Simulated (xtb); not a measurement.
# C2H8InN (InH2(NMe2)) at GFN2-xTB

Aim: the vertical singlet–triplet gap of C2H8InN (InH2(NMe2)) at GFN2-xTB, from 2 runs. 

Program for the calculation: xtb 6.7.1.

13 further runs of the same task are left out: 13 set aside as unsound or not needed.

## 1. The molecule

C2H8InN has 12 atoms, charge 0, and is taken as a singlet. SMILES: `[H][In]([H])[N](C)C`. The shape comes from GFN2-xTB, which is rough for such elements, and wasn't checked as a minimum.

Bond lengths: In1–N4 2.030 Å, N4–C5 1.441 Å, N4–C6 1.442 Å, In1–H2 1.720 Å, In1–H3 1.721 Å, C5–H7 1.097 Å, C5–H8 1.096 Å, C5–H9 1.101 Å, C6–H10 1.097 Å, C6–H11 1.102 Å, C6–H12 1.098 Å. Some angles: In1–N4–C5 120.7°, In1–N4–C6 120.4°, C5–N4–C6 114.0°, H2–In1–N4 116.7°, H3–In1–N4 116.9°, N4–C5–H7 110.5°, N4–C5–H8 108.8°, N4–C5–H9 112.4°, N4–C6–H10 108.8°, N4–C6–H11 112.4°.

## 2. Energy and gradient at GFN2-xTB

Contents of .CHRG:

```
0
```

Contents of .UHF:

```
0
```

Contents of mol.coord:

```
$coord
      1.891578056228      3.240691331121     -0.049737591600  in
      4.078274641339      3.649533578184     -2.418282521684  h
      0.887585463475      5.599787630581      1.951350093550  h
     -0.277052747131      0.080351154819     -0.229620621403  n
     -1.989843814708     -0.545167089693      1.792745379910  c
      0.534509034350     -2.064261229496     -1.700451155983  c
     -3.797877078967     -1.217134802349      1.031828258568  h
     -2.349685463360      1.158307628089      2.915790718514  h
     -1.231950255166     -2.023953371258      3.044934601871  h
      1.977749567511     -1.440783889198     -3.050471499416  h
      1.333352959013     -3.580804239031     -0.518257389679  h
     -1.056640362584     -2.856566701768     -2.769828272648  h
$end
```

Launch:

```sh
$ xtb mol.coord --grad --gfn 2 --json | tee run.log
```

Log:

```text
* xtb version 6.7.1
[...]
          :  # basis functions                  30          :
[...]
          :  # electrons                        24          :
[...]
          :  Hamiltonian                  GFN2-xTB          :
[...]
          :  net charge                          0          :
          :  unpaired electrons                  0          :
[...]
   *** convergence criteria satisfied after 13 iterations ***
[...]
         ::                     SUMMARY                     ::
         :::::::::::::::::::::::::::::::::::::::::::::::::::::
         :: total energy             -12.446385515957 Eh    ::
         :: gradient norm              0.000907947066 Eh/a0 ::
         :: HOMO-LUMO gap              2.402744713854 eV    ::
         ::.................................................::
         :: SCC energy               -12.576631597162 Eh    ::
         :: -> isotropic ES            0.017680666821 Eh    ::
         :: -> anisotropic ES          0.005056499922 Eh    ::
         :: -> anisotropic XC          0.007955081112 Eh    ::
         :: -> dispersion             -0.006330242782 Eh    ::
         :: repulsion energy           0.130246081206 Eh    ::
         :: add. restraining           0.000000000000 Eh    ::
         :: total charge               0.000000000000 e     ::
         :::::::::::::::::::::::::::::::::::::::::::::::::::::
[...]
        12        2.0000           -0.3389346              -9.2229 (HOMO)
        13                         -0.2506354              -6.8201 (LUMO)
[...]
     #   Z          covCN         q      C6AA      α(0)
     1  49 in       2.786     0.165   275.612    31.340
     2   1 h        0.902    -0.058     4.290     3.241
     3   1 h        0.902    -0.058     4.291     3.241
     4   7 n        2.617    -0.242    26.334     7.621
     5   6 c        3.780    -0.020    20.949     6.520
     6   6 c        3.783    -0.020    20.950     6.520
     7   1 h        0.924     0.035     2.514     2.479
     8   1 h        0.924     0.056     2.251     2.346
     9   1 h        0.923     0.025     2.655     2.548
    10   1 h        0.924     0.056     2.248     2.345
    11   1 h        0.923     0.025     2.653     2.547
    12   1 h        0.924     0.035     2.513     2.479
[...]
molecular dipole:
                 x           y           z       tot (Debye)
 q only:       -0.067      -0.269       0.067
   full:        0.030      -0.359       0.177       1.020
molecular quadrupole (traceless):
[...]
          | TOTAL ENERGY              -12.446385515957 Eh   |
          | GRADIENT NORM               0.000907947066 Eh/α |
          | HOMO-LUMO GAP               2.402744713854 eV   |
           -------------------------------------------------
[...]
```

Standard error:

```text
normal termination of xtb
```

It took 0.021 s on 1 thread of AMD EPYC 9R45 (Zen 5), shared host.

## 3. The triplet at the same level

Contents of coord:

```
$coord
      1.891578056228      3.240691331121     -0.049737591600  in
      4.078274641339      3.649533578184     -2.418282521684  h
      0.887585463475      5.599787630581      1.951350093550  h
     -0.277052747131      0.080351154819     -0.229620621403  n
     -1.989843814708     -0.545167089693      1.792745379910  c
      0.534509034350     -2.064261229496     -1.700451155983  c
     -3.797877078967     -1.217134802349      1.031828258568  h
     -2.349685463360      1.158307628089      2.915790718514  h
     -1.231950255166     -2.023953371258      3.044934601871  h
      1.977749567511     -1.440783889198     -3.050471499416  h
      1.333352959013     -3.580804239031     -0.518257389679  h
     -1.056640362584     -2.856566701768     -2.769828272648  h
$end
```

Launch:

```sh
$ xtb coord --grad --json --uhf 2 -P 1 | tee coord.out
```

Log:

```text
* xtb version 6.7.1
[...]
          :  # basis functions                  30          :
[...]
          :  # electrons                        24          :
[...]
          :  Hamiltonian                  GFN2-xTB          :
[...]
          :  net charge                          0          :
          :  unpaired electrons                  2          :
[...]
   *** convergence criteria satisfied after 20 iterations ***
[...]
         ::                     SUMMARY                     ::
         :::::::::::::::::::::::::::::::::::::::::::::::::::::
         :: total energy             -12.312874975213 Eh    ::
         :: gradient norm              0.108160702390 Eh/a0 ::
         :: HOMO-LUMO gap              2.040807980495 eV    ::
         ::.................................................::
         :: SCC energy               -12.443121056419 Eh    ::
         :: -> isotropic ES            0.013285454826 Eh    ::
         :: -> anisotropic ES          0.002384387418 Eh    ::
         :: -> anisotropic XC          0.008843353537 Eh    ::
         :: -> dispersion             -0.006398914842 Eh    ::
         :: repulsion energy           0.130246081206 Eh    ::
         :: add. restraining           0.000000000000 Eh    ::
         :: total charge               0.000000000000 e     ::
         :::::::::::::::::::::::::::::::::::::::::::::::::::::
[...]
        13        1.0000           -0.2239122              -6.0930 (HOMO)
        14                         -0.1489139              -4.0522 (LUMO)
[...]
     #   Z          covCN         q      C6AA      α(0)
     1  49 in       2.786     0.129   277.211    31.431
     2   1 h        0.902    -0.139     7.155     4.185
     3   1 h        0.902    -0.139     7.175     4.191
     4   7 n        2.617    -0.181    24.922     7.414
     5   6 c        3.780    -0.033    21.176     6.555
     6   6 c        3.783    -0.033    21.175     6.555
     7   1 h        0.924     0.064     2.153     2.295
     8   1 h        0.924     0.072     2.063     2.246
     9   1 h        0.923     0.061     2.186     2.312
    10   1 h        0.924     0.072     2.060     2.244
    11   1 h        0.923     0.061     2.189     2.314
    12   1 h        0.924     0.064     2.152     2.294
[...]
molecular dipole:
                 x           y           z       tot (Debye)
 q only:       -0.679      -1.421       0.129
   full:       -0.993      -1.716       0.028       5.041
molecular quadrupole (traceless):
[...]
          | TOTAL ENERGY              -12.312874975213 Eh   |
          | GRADIENT NORM               0.108160702390 Eh/α |
          | HOMO-LUMO GAP               2.040807980495 eV   |
           -------------------------------------------------
[...]
```

Standard error:

```text
normal termination of xtb
```

Wall time 0.029 s (1 thread of AMD EPYC 9R45 (Zen 5), shared host).

## 4. Summary of results

Level: GFN2-xTB.

| quantity | value |
| --- | --- |
| singlet: total energy | -12.44639 Eh |
| singlet: dipole moment | 1.02 D |
| singlet: HOMO energy | -9.22 eV |
| singlet: LUMO energy | -6.82 eV |
| singlet: HOMO–LUMO gap | 2.40 eV |
| singlet: dispersion energy | -16.62 kJ/mol |
| singlet: largest force on an atom | 0.019 eV/Å |
| singlet: mean polarisability (D4 model) | 73.2 bohr³ |
| triplet: total energy | -12.31287 Eh |
| triplet: dipole moment | 5.04 D |
| triplet: HOMO energy (partly filled) | -6.09 eV |
| triplet: LUMO energy | -4.05 eV |
| triplet: dispersion energy | -16.80 kJ/mol |
| triplet: largest force on an atom | 3.722 eV/Å |
| triplet: mean polarisability (D4 model) | 74.0 bohr³ |
| vertical energy of the triplet above the singlet | 3.633 eV |

The method runs without spin polarisation, so open shells lack the exchange term that lowers high spin: such gaps come out too high and can have the wrong sign. At this shape the triplet lies 3.63 eV (351 kJ/mol) above the singlet. Mulliken charges (singlet) run from -0.24 on N4 to +0.16 on In1. Mulliken charges (triplet) run from -0.18 on N4 to +0.13 on In1.
